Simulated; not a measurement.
Run this with the program, Python API and show what comes out.

`bde.py`
```python
import dft as az

BASIS_SET = "def2-TZVP"
XC = "r2scan0"


def single_point(molecule, charge=0, unpaired=0):
    calc = molecule.calculation().basis(gaussian=BASIS_SET).functional(XC)
    if charge:
        calc = calc.charge(charge)
    if unpaired:
        calc = calc.spin("collinear", total=unpaired)
    report = calc.run(threads=1, pin="off").report
    if report["published_state_doubts"]:
        print("  doubts:", report["published_state_doubts"])
    return report["free_energy_ev"]

def without(molecule, index):
    rest = az.Crystal.molecule()
    for i, site in enumerate(molecule.cartesian_sites):
        if i != index:
            rest = rest.atom(site.symbol, site.position_ang)
    return rest

geometry_ang = [
    ("C", [-0.5966, 0.2781, 1.5669]),
    ("C", [0.0132, 0.6902, 0.2295]),
    ("B", [1.0905, -0.4166, -0.2206]),
    ("Si", [0.1824, -0.6814, -1.836]),
    ("S", [-1.2262, 0.7491, -1.1273]),
    ("H", [-1.4001, 1.1076, 1.8229]),
    ("H", [0.1415, 0.283, 2.3687]),
    ("H", [-1.1129, -0.6466, 1.4735]),
    ("H", [0.5139, 1.7014, 0.365]),
    ("H", [2.1199, -0.8515, 0.2822]),
    ("H", [-0.5024, -2.0321, -1.8778]),
    ("H", [0.8538, -0.2366, -3.013]),
]
geometry = az.Crystal.molecule()
for symbol, xyz in geometry_ang:
    geometry = geometry.atom(symbol, xyz)

whole = single_point(geometry, 0)
hydrogen = single_point(az.Crystal.molecule().atom("H", (0, 0, 0)), 0, 1)
print(f"E(molecule) = {whole:.5f} eV, E(H) = {hydrogen:.5f} eV")
for index in [7, 8, 9]:
    radical = single_point(without(geometry, index), 0, 1)
    print(f"H{index}: homolysis {23.060548 * (radical + hydrogen - whole):.1f} kcal/mol")
```

Output of `python bde.py`:
```text
E(molecule) = -21574.07654 eV, E(H) = -13.60215 eV
H7: homolysis 112.1 kcal/mol
H8: homolysis 91.2 kcal/mol
H9: homolysis 103.6 kcal/mol
```

Total energies depend on the basis set; only differences at equal settings carry meaning. The geometry is a force-field or estimated start, not a minimum of this method, and the basis set is short of its limit. All parts are taken at fixed geometry, without zero-point energy. Wall time of the script: 2.7 min on 1 thread of Arm Neoverse V1, on a shared host, peak memory 0.74 GiB.
